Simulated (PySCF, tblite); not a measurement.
# C5H10GeSe: geometry, infrared bands and NMR shifts

What infrared bands and NMR shifts should C5H10GeSe (`C#C[C@H](C)C[Se][GeH3]`) show?

The runs use tblite 0.8.0 and PySCF 2.14.0, with density-fitted response routines of our own; the level of theory stands in each step. All values are computed, except where a source is named. Atoms count from 0, in the outputs and in this text.

## (1) Starting geometry

17 atoms, charge 0, multiplicity 1; geometry from: force field or distance geometry start.

Bonds of the start (Å): C0–C1 1.19, C1–C2 1.48, C2–C3 1.53, C2–C4 1.51, C4–Se5 1.95, Se5–Ge6 2.36, C0–H7 1.08, C2–H8 1.11, C3–H9 1.11, C3–H10 1.12, C3–H11 1.08, C4–H12 1.09, C4–H13 1.10, Ge6–H14 1.54, Ge6–H15 1.52, Ge6–H16 1.55.

## (2) Optimising the geometry with GFN2-xTB

The job: settings as JSON, then the geometry in Å.

```
{"job": {"kind": "relax", "xc": "GFN2-xTB", "basis": "xTB"}, "charge": 0, "multiplicity": 1}
C     -2.928100     1.535100     0.321500
C     -1.882100     0.958900     0.287500
C     -0.577300     0.253500     0.251500
C     -0.396500    -0.384700    -1.130100
C     -0.538800    -0.842800     1.288700
Se     1.200700    -1.718700     1.149600
Ge     2.736800    -0.063500     0.455100
H     -3.864700     2.064700     0.345700
H      0.243900     0.971700     0.428500
H      0.469800    -1.066200    -1.049300
H     -1.334000    -0.970400    -1.295300
H     -0.330000     0.397500    -1.869700
H     -1.342700    -1.552500     1.091700
H     -0.645100    -0.428300     2.298000
H      4.150100    -0.579200     0.805200
H      2.595500     0.195800    -1.034500
H      2.435500     1.241200     1.244000
```

Command:

```
$ OMP_NUM_THREADS=1 python probes_run.py task.json out
```

The driver reads the jobs from task.json and runs them one after another.

**Question.** This job is followed by: GFN2-xTB harmonic vibrations, gas phase; GIAO PBE0/pcSseg-1 NMR shielding, non-relativistic, gas phase. What will the session give for the following? strongest single infrared mode (GFN2-xTB); zero-point energy (GFN2-xTB); 13C shifts against TMS (PBE0/pcSseg-1); 1H shifts against TMS (PBE0/pcSseg-1, means over atoms taken as alike); 77Se shifts against Me2Se (PBE0/pcSseg-1); 73Ge shifts against GeMe4 (PBE0/pcSseg-1).

**Answer**, as computed:

| quantity | value |
| --- | --- |
| strongest single infrared mode (GFN2-xTB) | 742 cm⁻¹, 774 km/mol |
| zero-point energy (GFN2-xTB) | 77.1 kcal/mol |
| 13C shifts against TMS (PBE0/pcSseg-1) | 92.2, 77.1, 42.4, 29.9, 20.9 ppm |
| 1H shifts against TMS (PBE0/pcSseg-1, means over atoms taken as alike) | 4.36, 3.11, 2.34, 2.30, 1.64, 1.47 ppm |
| 77Se shifts against Me2Se (PBE0/pcSseg-1) | -274 ppm |
| 73Ge shifts against GeMe4 (PBE0/pcSseg-1) | -186 ppm |

In words: Over 122 steps the energy fell by 0.450 eV; of the close pairs, Ge6–H16 changed most, 1.554 to 1.505 Å. All 45 modes are real, so the xTB geometry is a minimum. The strongest single mode, at 742 cm⁻¹, is spread over several atoms, H16, H14, H15 among them. Unscaled tight-binding wavenumbers are off by several per cent, some by more. Its intensities can rank the bands wrongly. At PBE0/pcSseg-1: The widest tensor belongs to Se5: span 946 ppm, with a paramagnetic part of -967 ppm. Spin-orbit coupling is left out, which matters for shieldings and couplings at and beside the heavy atoms.

Wall times with 17 atoms in the input: PBE0/pcSseg-1 NMR shielding in PySCF, 64 s, on one thread of AMD EPYC 7R43. The hosts were shared with other jobs.
